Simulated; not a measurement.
# InAs: response at fixed volumes

This session takes InAs and sets out to find the volume at zero pressure and compute its response at set volumes.

Program: an electronic-structure code. Level of theory: DFT LDA, scalar-relativistic, plane waves, PAW. These are calculated values, not measurements.

1 further run of the same task is left out (for a known fault of the program).

## (1) The starting structure

It takes space group Pm-3m (No. 221, cubic). The conventional cell has a = 3.395 Å, b = 3.395 Å, c = 3.395 Å, α = 90.00°, β = 90.00°, γ = 90.00°. In (site symmetry m-3m) has 8 As at 2.94 Å as nearest neighbours. As (site symmetry m-3m) is surrounded by 8 In at 2.94 Å.

Structure file:

```
In As
1.0
     3.39482    0.00000    0.00000
     0.00000    3.39482    0.00000
     0.00000    0.00000    3.39482
In As
1 1
Direct
  0.00000 0.00000 0.00000
  0.50000 0.50000 0.50000
```

The cell was made up by rule, so the compound may not exist in this form.

This is a trial structure, the caesium chloride prototype, and another one may lie lower.

## (2) Seeking zero pressure, try 1

input.yaml

```yaml
crystal:
  lattice:
    - [3.3948195828, 0.0, 0.0]
    - [0.0, 3.3948195828, 0.0]
    - [0.0, 0.0, 3.3948195828]
  atoms:
    - { symbol: In, position: [0.0, 0.0, 0.0] }
    - { symbol: As, position: [0.5, 0.5, 0.5] }
basis:
  ecutwfc: 420
kpoints:
  mp_grid: { grid: [6, 6, 6] }
hamiltonian:
  xc: lda
scf:
  occupations: { method: gaussian, width: 0.05 }
output:
  forces: true
  stress: true
  eigenvalues: true
```

The run is started by

```bash
$ dft run input.yaml --threads 1 --pin off --max-ram 1228MiB --backend cpu --events-out ev --progress --plain --runs-dir out
```

Output:

```text
[... 32 lines left out ...]
SCF 1 converged in 6 iterations: F = -10230.435595 eV  dr2 = 7.00e-9
SCF converged after 6 iterations
Free energy (F): -10230.435595 eV
Harris-Foulkes:  -10230.435595 eV  (|F-HF|=7.84e-9)
Internal energy: -10230.432267 eV  (E = F + TS)
E sigma→0 (E₀):  -10230.433931 eV
Entropy (-TS):   -0.003327 eV (-1.664 meV/atom)
Fermi energy:    12.895698 eV
--- Per-component energies (eV) ---
  E_band       = -183.031737
  E_kinetic    = 349.444990
  E_local      = -2400.889734  (includes V_loc(G=0)·N_el)
  E_nonlocal   = -295.562041
  E_hartree    = 1210.225700
  E_xc         = -294.763583
  E_vxc        = -183.449220  (∫ρ·V_xc dr)
  E_paw        = -5767.086720  (= ΣΔE_a)
  E_vpaw       = -73.029905  (= ΣTr[D̂ρ^β])
  E_aug_tail   = 0.000034  (compensation charges beyond the density's cutoff)
  E_ewald      = -3034.160680
  E_core_change = 2.359766  (= ΣΔE_core)
  E_smearing   = -0.003327  (= −TS)
  E_closure    = 0.000000  (closes the sum)
  Σ components = -10230.435595   (vs F -10230.435595, Δ=0.00e0)
--- Forces (eV/Å), atoms counted from 1 ---
  atom   1  In    -0.00000000     0.00000000    -0.00000000
  atom   2  As     0.00000000    -0.00000000     0.00000000
  max |Σ_I F_I| component: 1.51e-30 eV/Å
--- Stress (GPa, compression-positive) ---
        5.538362       0.000000       0.000000
       -0.000000       5.538362       0.000000
        0.000000       0.000000       5.538362
  P = ⅓ Tr σ = 5.5384 GPa (55.384 kbar)
--- Band table (eV; the first three rows and the last of 20) ---
  k-point 0: bands = ["-22.8018", "-22.8018", "-22.7972", "-22.7972", "-22.7972", "-1.7742", "-1.7742", "-1.4595", "-1.4595", "-1.4595", "-0.7213", "11.1681", "12.0316", "12.0316", "12.0316", "17.9264", "17.9264", "23.5970", "23.5970", "23.5970", "28.1551", "28.1551"]
  k-point 1: bands = ["-22.8017", "-22.7995", "-22.7978", "-22.7978", "-22.7972", "-1.7678", "-1.7140", "-1.4916", "-1.4916", "-1.4571", "-0.3985", "8.7956", "12.4047", "12.4047", "13.2888", "18.1535", "19.6233", "21.9849", "21.9849", "22.2657", "25.8422", "27.3870"]
  k-point 2: bands = ["-22.8015", "-22.7991", "-22.7991", "-22.7970", "-22.7949", "-1.7549", "-1.5984", "-1.5547", "-1.5547", "-1.4521", "0.4842", "6.1066", "13.3832", "13.3832", "14.4359", "18.6634", "18.7770", "19.4115", "19.4115", "23.3492", "25.0067", "28.2923"]
  k-point 19: bands = ["-22.8022", "-22.8022", "-22.8022", "-22.7876", "-22.7876", "-1.7569", "-1.7569", "-1.7569", "-1.3158", "-1.3158", "3.7650", "10.4968", "10.4968", "10.4968", "11.8894", "12.4117", "12.4117", "12.4117", "32.2394", "32.2394", "32.2394", "34.3750"]
```

Wall time 2.4 s (1 thread of an Arm CPU, shared host); peak memory 0.28 GiB.

## (3) Coarse point 2 of the search for the rest volume

input.yaml, as its differences from that of step 2:

```diff
@@ -2,5 +2,5 @@
   lattice:
-    - [3.3948195828, 0.0, 0.0]
-    - [0.0, 3.3948195828, 0.0]
-    - [0.0, 0.0, 3.3948195828]
+    - [3.4462631438, 0.0, 0.0]
+    - [0.0, 3.4462631438, 0.0]
+    - [0.0, 0.0, 3.4462631438]
   atoms:
```

The run is started by

```bash
$ dft run input.yaml --threads 1 --pin off --max-ram 1228MiB --backend cpu --events-out ev --progress --plain --runs-dir out
```

Output:

```text
[... 33 lines left out ...]
SCF 1 converged in 6 iterations: F = -10230.474714 eV  dr2 = 2.55e-9
SCF converged after 6 iterations
Free energy (F): -10230.474714 eV
Harris-Foulkes:  -10230.474714 eV  (|F-HF|=4.35e-9)
Internal energy: -10230.470605 eV  (E = F + TS)
E sigma→0 (E₀):  -10230.472659 eV
Entropy (-TS):   -0.004109 eV (-2.055 meV/atom)
Fermi energy:    12.072785 eV
--- Per-component energies (eV) ---
  E_band       = -203.091818
  E_kinetic    = 347.811370
  E_local      = -2470.337657  (includes V_loc(G=0)·N_el)
  E_nonlocal   = -295.732747
  E_hartree    = 1235.170939
  E_xc         = -294.040347
  E_vxc        = -182.500862  (∫ρ·V_xc dr)
  E_paw        = -5766.833248  (= ΣΔE_a)
  E_vpaw       = -72.671687  (= ΣTr[D̂ρ^β])
  E_aug_tail   = 0.000034  (compensation charges beyond the density's cutoff)
  E_ewald      = -2988.868715
  E_core_change = 2.359766  (= ΣΔE_core)
  E_smearing   = -0.004109  (= −TS)
  E_closure    = -0.000000  (closes the sum)
  Σ components = -10230.474714   (vs F -10230.474714, Δ=0.00e0)
--- Forces (eV/Å), atoms counted from 1 ---
  atom   1  In     0.00000000     0.00000000     0.00000000
  atom   2  As    -0.00000000     0.00000000    -0.00000000
  max |Σ_I F_I| component: 1.51e-30 eV/Å
--- Stress (GPa, compression-positive) ---
        1.577688      -0.000000       0.000000
       -0.000000       1.577688       0.000000
        0.000000       0.000000       1.577688
  P = ⅓ Tr σ = 1.5777 GPa (15.777 kbar)
--- Band table (eV; the first three rows and the last of 20) ---
  k-point 0: bands = ["-23.5900", "-23.5900", "-23.5865", "-23.5865", "-23.5865", "-2.4440", "-2.4440", "-2.1684", "-2.1684", "-2.1684", "-1.1455", "10.1210", "11.3065", "11.3065", "11.3065", "17.1546", "17.1546", "22.3338", "22.3338", "22.3338", "27.0341", "27.0341"]
  k-point 1: bands = ["-23.5899", "-23.5881", "-23.5870", "-23.5870", "-23.5864", "-2.4385", "-2.3898", "-2.1961", "-2.1961", "-2.1663", "-0.8408", "8.0401", "11.6573", "11.6573", "12.3504", "17.3853", "18.7018", "20.8656", "20.8656", "21.1283", "24.9081", "26.3307"]
  k-point 2: bands = ["-23.5898", "-23.5880", "-23.5880", "-23.5863", "-23.5843", "-2.4275", "-2.2852", "-2.2506", "-2.2506", "-2.1619", "-0.0167", "5.5156", "12.5733", "12.5733", "13.4639", "17.5567", "18.0229", "18.4555", "18.4555", "22.4378", "23.9670", "27.2318"]
  k-point 19: bands = ["-23.5906", "-23.5906", "-23.5906", "-23.5783", "-23.5783", "-2.4232", "-2.4232", "-2.4232", "-2.0416", "-2.0416", "2.9613", "9.8098", "9.8098", "9.8098", "10.9635", "11.7683", "11.7683", "11.7683", "30.7506", "30.7506", "30.7506", "33.0668"]
```

Wall time 2.5 s (1 thread of an Arm CPU, shared host); peak memory 0.29 GiB.

## (4) Coarse point 3 of the search for the rest volume

input.yaml, as its differences from that of step 3:

```diff
@@ -2,5 +2,5 @@
   lattice:
-    - [3.4462631438, 0.0, 0.0]
-    - [0.0, 3.4462631438, 0.0]
-    - [0.0, 0.0, 3.4462631438]
+    - [3.4703307842, 0.0, 0.0]
+    - [0.0, 3.4703307842, 0.0]
+    - [0.0, 0.0, 3.4703307842]
   atoms:
```

The run is started by

```bash
$ dft run input.yaml --threads 1 --pin off --max-ram 1228MiB --backend cpu --events-out ev --progress --plain --runs-dir out
```

Output:

```text
[... 33 lines left out ...]
SCF 1 converged in 6 iterations: F = -10230.478872 eV  dr2 = 3.85e-9
SCF converged after 6 iterations
Free energy (F): -10230.478872 eV
Harris-Foulkes:  -10230.478872 eV  (|F-HF|=6.62e-9)
Internal energy: -10230.474226 eV  (E = F + TS)
E sigma→0 (E₀):  -10230.476549 eV
Entropy (-TS):   -0.004647 eV (-2.323 meV/atom)
Fermi energy:    11.709865 eV
--- Per-component energies (eV) ---
  E_band       = -212.137877
  E_kinetic    = 347.094318
  E_local      = -2502.253699  (includes V_loc(G=0)·N_el)
  E_nonlocal   = -295.804710
  E_hartree    = 1246.708826
  E_xc         = -293.716273
  E_vxc        = -182.075444  (∫ρ·V_xc dr)
  E_paw        = -5766.722349  (= ΣΔE_a)
  E_vpaw       = -72.513136  (= ΣTr[D̂ρ^β])
  E_aug_tail   = 0.000034  (compensation charges beyond the density's cutoff)
  E_ewald      = -2968.140139
  E_core_change = 2.359766  (= ΣΔE_core)
  E_smearing   = -0.004647  (= −TS)
  E_closure    = -0.000000  (closes the sum)
  Σ components = -10230.478872   (vs F -10230.478872, Δ=0.00e0)
--- Forces (eV/Å), atoms counted from 1 ---
  atom   1  In    -0.00000000     0.00000000     0.00000000
  atom   2  As     0.00000000     0.00000000    -0.00000000
  max |Σ_I F_I| component: 3.29e-30 eV/Å
--- Stress (GPa, compression-positive) ---
       -0.006089      -0.000000       0.000000
        0.000000      -0.006089       0.000000
        0.000000       0.000000      -0.006089
  P = ⅓ Tr σ = -0.0061 GPa (-0.061 kbar)
--- Band table (eV; the first three rows and the last of 20) ---
  k-point 0: bands = ["-23.9472", "-23.9472", "-23.9440", "-23.9440", "-23.9440", "-2.7456", "-2.7456", "-2.4866", "-2.4866", "-2.4866", "-1.3385", "9.6545", "10.9802", "10.9802", "10.9802", "16.8089", "16.8089", "21.7682", "21.7682", "21.7682", "26.5303", "26.5303"]
  k-point 1: bands = ["-23.9471", "-23.9454", "-23.9445", "-23.9445", "-23.9440", "-2.7405", "-2.6941", "-2.5125", "-2.5125", "-2.4846", "-1.0421", "7.6979", "11.3212", "11.3212", "11.9351", "17.0408", "18.2842", "20.3623", "20.3623", "20.6224", "24.4869", "25.8540"]
  k-point 2: bands = ["-23.9470", "-23.9454", "-23.9454", "-23.9439", "-23.9420", "-2.7303", "-2.5944", "-2.5634", "-2.5634", "-2.4805", "-0.2449", "5.2508", "12.2091", "12.2091", "13.0303", "17.0604", "17.6835", "18.0260", "18.0260", "22.0285", "23.4997", "26.7533"]
  k-point 19: bands = ["-23.9477", "-23.9477", "-23.9477", "-23.9365", "-23.9365", "-2.7237", "-2.7237", "-2.7237", "-2.3669", "-2.3669", "2.5990", "9.5023", "9.5023", "9.5023", "10.5496", "11.4803", "11.4803", "11.4803", "30.0806", "30.0806", "30.0806", "32.4778"]
```

It took 2.5 s on 1 thread of an Arm CPU, shared host; peak memory 0.29 GiB.

Symmetry fixes shape and atoms, so only the volume is sought, on a coarse mesh:

```
try  volume (Å³/atom)  pressure (GPa)
  1            19.562            5.54
  2            20.465            1.58
  3            20.897           -0.01
```

## (5) Single point at 1.054 V0

input.yaml

```yaml
crystal:
  lattice:
    - [3.5317, 0.0, 0.0]
    - [0.0, 3.5317, 0.0]
    - [0.0, 0.0, 3.5317]
  atoms:
    - { symbol: In, position: [0.0, 0.0, 0.0] }
    - { symbol: As, position: [0.5, 0.5, 0.5] }
basis:
  ecutwfc: 420
kpoints:
  mp_grid: { grid: [12, 12, 12] }
hamiltonian:
  xc: lda
scf:
  occupations: { method: fermi_dirac, width: 0.15 }
output:
  forces: true
  stress: true
  eigenvalues: true
```

The run is started by

```bash
$ dft run input.yaml --threads 1 --pin off --max-ram 1228MiB --backend cpu --events-out ev --progress --plain --runs-dir out
```

Output:

```text
Warning: RAYON_NUM_THREADS=1 ignored (pool sized by the plan → 1); use --threads N
Engine: dft, aarch64-unknown-linux-gnu
Pseudopotentials: kind: paw
Pseudopotential: In, paw, valence charge 13, recommended cutoff 420 eV (normal), In.paw
Pseudopotential: As, paw, valence charge 15, recommended cutoff 420 eV (normal), As.paw
Functional definition: SPW92
  exchange = slater_x
  correlation = pw_c
Crystal: 2 atoms, lattice volume = 44.051 Å³
Basis set: ecut = 420 eV, 847 PW (Γ)
Bands: 18, of which v1, the nominal top of the filled ones, is band 14 counted from 1 (13 counted from 0)
Symmetry: 48 space group operations
Space group: Pm-3m (ITA 221), of the structure as read, at distance tolerance 3.5e-5 Å
k-points: 84 of 1728
Non-local potential: In, projectors of the file, l = 0: 2, l = 1: 2, l = 2: 2, l = 3: 2
Non-local potential: As, projectors of the file, l = 0: 2, l = 1: 2, l = 2: 3, l = 3: 1
PAW form: soft (Blöchl's): semilocal exchange-correlation on the pseudo side does not see the compensation charge
PAW frozen core: In, regenerated for the run's functional, and the local potential with it (the file was generated under x = pbe(κ = 0.804, μ = 0.2195149727645171), c = pbe(β = 0.06672455060314922))
PAW frozen core: As, regenerated for the run's functional, and the local potential with it (the file was generated under x = pbe(κ = 0.804, μ = 0.2195149727645171), c = pbe(β = 0.06672455060314922))
PAW one-centre angular grid: In, 590 points (default); XC on 64 Gauss nodes
PAW one-centre angular grid: As, 590 points (default); XC on 64 Gauss nodes
Initial density: superposition of atomic densities (neutral atoms: chi_scale 0, normalization atom), corrected by the library's trained network
Initial wavefunctions: pseudopotential atomic-orbital guess
Functional: x = slater, c = lda
SCF iter   1: F=—  HF=-10230.519428 eV  |F-HF|=—  |Δ(HF+E_count)|=         —  Δρ=7.07e-3  dr2=1.09e-2  ethr=1.77e-3  ⟨swp⟩=5.4  Hψ=15764  notcnv=0  defer=48
automatic band count: the SCF goes on with 22 bands, as 18 were too few: the levels above may hold too much charge
preconditioner: auto → Kerker (q_TF=auto, 2.530 Å⁻¹)  [metal: Δε(μ)=0.015 eV  Ē_g=17.968 eV  σ=0.150 eV  W_gap=0.03  n_scr=18 (ndim 8)  ℏωp=23.7 eV  f_vac=0.000  D(μ)=1.29/eV (n_scr^D=6)]
SCF iter   2: F=—  HF=-10230.515639 eV  |F-HF|=—  |Δ(HF+E_count)|=   3.79e-3  Δρ=3.88e-3  dr2=3.55e-3  ethr=3.89e-5  ⟨swp⟩=1.0  Hψ=2521  notcnv=0  defer=45
SCF iter   3: F=—  HF=-10230.514501 eV  |F-HF|=—  |Δ(HF+E_count)|=   1.14e-3  Δρ=6.30e-4  dr2=2.23e-4  ethr=1.27e-5  ⟨swp⟩=2.0  Hψ=2140  notcnv=0  defer=45
SCF iter   4: F=—  HF=-10230.514444 eV  |F-HF|=—  |Δ(HF+E_count)|=   5.66e-5  Δρ=3.08e-4  dr2=2.76e-5  ethr=7.95e-7  ⟨swp⟩=2.0  Hψ=2426  notcnv=0  defer=45
SCF iter   5: F=—  HF=-10230.514429 eV  |F-HF|=—  |Δ(HF+E_count)|=   1.51e-5  Δρ=5.53e-5  dr2=1.89e-6  ethr=9.84e-8  ⟨swp⟩=2.0  Hψ=2770  notcnv=0  defer=45
SCF iter   6: F=—  HF=-10230.514428 eV  |F-HF|=—  |Δ(HF+E_count)|=   9.25e-7  Δρ=3.78e-5  dr2=5.14e-7  ethr=6.76e-9  ⟨swp⟩=2.0  Hψ=2900  notcnv=0  defer=45
SCF iter   7: F=-10230.514428 eV  HF=-10230.514428 eV  |F-HF|=9.91e-10  |Δ(HF+E_count)|=   4.23e-7  Δρ=6.63e-6  dr2=1.26e-8  ethr=3.57e-10  ⟨swp⟩=6.6  Hψ=8872  notcnv=0
SCF 1 converged in 7 iterations: F = -10230.514428 eV  dr2 = 1.26e-8
SCF converged after 7 iterations
Free energy (F): -10230.514428 eV
Harris-Foulkes:  -10230.514428 eV  (|F-HF|=9.91e-10)
Internal energy: -10230.421885 eV  (E = F + TS)
E sigma→0 (E₀):  -10230.468156 eV
Entropy (-TS):   -0.092543 eV (-46.272 meV/atom)
Fermi energy:    10.948237 eV
--- Per-component energies (eV) ---
  E_band       = -234.073529
  E_kinetic    = 345.472862
  E_local      = -2582.150878  (includes V_loc(G=0)·N_el)
  E_nonlocal   = -296.063079
  E_hartree    = 1275.795696
  E_xc         = -293.055989
  E_vxc        = -181.184404  (∫ρ·V_xc dr)
  E_paw        = -5766.216575  (= ΣΔE_a)
  E_vpaw       = -71.739406  (= ΣTr[D̂ρ^β])
  E_aug_tail   = 0.000034  (compensation charges beyond the density's cutoff)
  E_ewald      = -2916.563722
  E_core_change = 2.359766  (= ΣΔE_core)
  E_smearing   = -0.092543  (= −TS)
  E_closure    = -0.000000  (closes the sum)
  Σ components = -10230.514428   (vs F -10230.514428, Δ=0.00e0)
--- Forces (eV/Å), atoms counted from 1 ---
  atom   1  In    -0.00000000     0.00000000    -0.00000000
  atom   2  As     0.00000000    -0.00000000     0.00000000
  max |Σ_I F_I| component: 3.55e-30 eV/Å
--- Stress (GPa, compression-positive) ---
       -2.773081       0.000000      -0.000000
        0.000000      -2.773081       0.000000
       -0.000000       0.000000      -2.773081
  P = ⅓ Tr σ = -2.7731 GPa (-27.731 kbar)
--- Band table (eV; the first three rows and the last of 84) ---
  k-point 0: bands = ["-24.8300", "-24.8300", "-24.8277", "-24.8277", "-24.8277", "-3.4591", "-3.4591", "-3.2382", "-3.2382", "-3.2382", "-1.8197", "8.5338", "10.1800", "10.1800", "10.1800", "15.9679", "15.9679", "20.3993", "20.3993", "20.3993", "25.2997", "25.2997"]
  k-point 1: bands = ["-24.8300", "-24.8296", "-24.8278", "-24.8278", "-24.8277", "-3.4580", "-3.4469", "-3.2441", "-3.2441", "-3.2377", "-1.7499", "7.9650", "10.2608", "10.2608", "10.4755", "16.0267", "16.4029", "20.0051", "20.0395", "20.0395", "24.8133", "24.8133"]
  k-point 2: bands = ["-24.8299", "-24.8286", "-24.8281", "-24.8281", "-24.8277", "-3.4549", "-3.4141", "-3.2600", "-3.2600", "-3.2365", "-1.5445", "6.8595", "10.4968", "10.4968", "10.9403", "16.2013", "17.2537", "19.1383", "19.1383", "19.4089", "23.4565", "24.6872"]
  k-point 83: bands = ["-24.8306", "-24.8306", "-24.8306", "-24.8215", "-24.8215", "-3.4363", "-3.4363", "-3.4363", "-3.1342", "-3.1342", "1.7042", "8.7505", "8.7505", "8.7505", "9.5585", "10.7859", "10.7859", "10.7859", "28.4415", "28.4415", "28.4415", "31.0299"]
```

It took 8.3 s on 1 thread of an Arm CPU, shared host; peak memory 0.36 GiB.

(Part 1 of 2 ends here.)
